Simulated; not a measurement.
Task: energies of removing a hydrogen of C2H6BFO, SMILES CCB(O)F, with the program, Python API. Give the script and its output. Use (for the species named): MP2, cc-pVDZ basis, multiplicity 1.

```yaml
atoms:
  - { symbol: C, position_ang: [-0.8467, 0.4743, 0.7942] }
  - { symbol: C, position_ang: [0.5688, 0.4157, 0.3798] }
  - { symbol: B, position_ang: [0.7212, -0.4514, -0.9561] }
  - { symbol: O, position_ang: [0.4471, -1.8525, -0.9557] }
  - { symbol: F, position_ang: [1.3405, 0.1336, -2.1404] }
  - { symbol: H, position_ang: [-0.9856, 1.1594, 1.6948] }
  - { symbol: H, position_ang: [-1.4627, 0.9955, -0.0244] }
  - { symbol: H, position_ang: [-1.2711, -0.4710, 0.9966] }
  - { symbol: H, position_ang: [1.1558, -0.0337, 1.2458] }
  - { symbol: H, position_ang: [0.9767, 1.4395, 0.2244] }
  - { symbol: H, position_ang: [-0.5787, -1.8664, -1.2384] }
```

`bde_c2h6bfo.py`:
```python
from dataclasses import dataclass

import dft as az


@dataclass(frozen=True)
class Options:
    basis_set: str = "cc-pVDZ"
    level: str = "MP2"


settings = Options()


def energy(molecule, charge=0, unpaired=0):
    calc = (
        molecule.calculation()
        .basis(gaussian=settings.basis_set)
        .correlation(settings.level)
    )
    if charge:
        calc = calc.charge(charge)
    if unpaired:
        calc = calc.spin("collinear", total=unpaired)
    report = calc.run().report
    if report["published_state_doubts"]:
        print("  doubts:", report["published_state_doubts"])
    return report["free_energy_ev"]

GEOMETRY = """
C    -0.84670    0.47430    0.79420
C     0.56880    0.41570    0.37980
B     0.72120   -0.45140   -0.95610
O     0.44710   -1.85250   -0.95570
F     1.34050    0.13360   -2.14040
H    -0.98560    1.15940    1.69480
H    -1.46270    0.99550   -0.02440
H    -1.27110   -0.47100    0.99660
H     1.15580   -0.03370    1.24580
H     0.97670    1.43950    0.22440
H    -0.57870   -1.86640   -1.23840
"""

def without(molecule, index):
    rest = az.Crystal.molecule()
    for i, site in enumerate(molecule.cartesian_sites):
        if i != index:
            rest = rest.atom(site.symbol, site.position_ang)
    return rest

c2h6bfo = az.Crystal.molecule()
for line in GEOMETRY.strip().splitlines():
    symbol, *xyz = line.split()
    c2h6bfo = c2h6bfo.atom(symbol, [float(v) for v in xyz])

whole = energy(c2h6bfo, 0)
hydrogen = energy(az.Crystal.molecule().atom("H", (0, 0, 0)), 0, 1)
print(f"E(molecule) = {whole:.5f} eV, E(H) = {hydrogen:.5f} eV")
for index in [7, 9, 10]:
    radical = energy(without(c2h6bfo, index), 0, 1)
    print(f"H{index}: homolysis {96.485332 * (radical + hydrogen - whole):.1f} kJ/mol")
```

```console
$ python bde_c2h6bfo.py
E(molecule) = -7593.65610 eV, E(H) = -13.58606 eV
H7: homolysis 462.5 kJ/mol
H9: homolysis 455.1 kJ/mol
H10: homolysis 435.0 kJ/mol
```

Reading the output:
- These settings explore the input space; basis and method may be short of convergence.
- The geometry is a force-field or estimated start, not a minimum of this method, and the basis set is short of its limit. All parts are taken at fixed geometry, without zero-point energy.
- Run time: 18 s on 1 thread of Intel(R) Xeon(R) Platinum 8259CL CPU @ 2.50GHz (Skylake/Cascade Lake) (shared host), peak memory 0.27 GiB.

(Lines on the test bed's own set-up are left out of the output.)
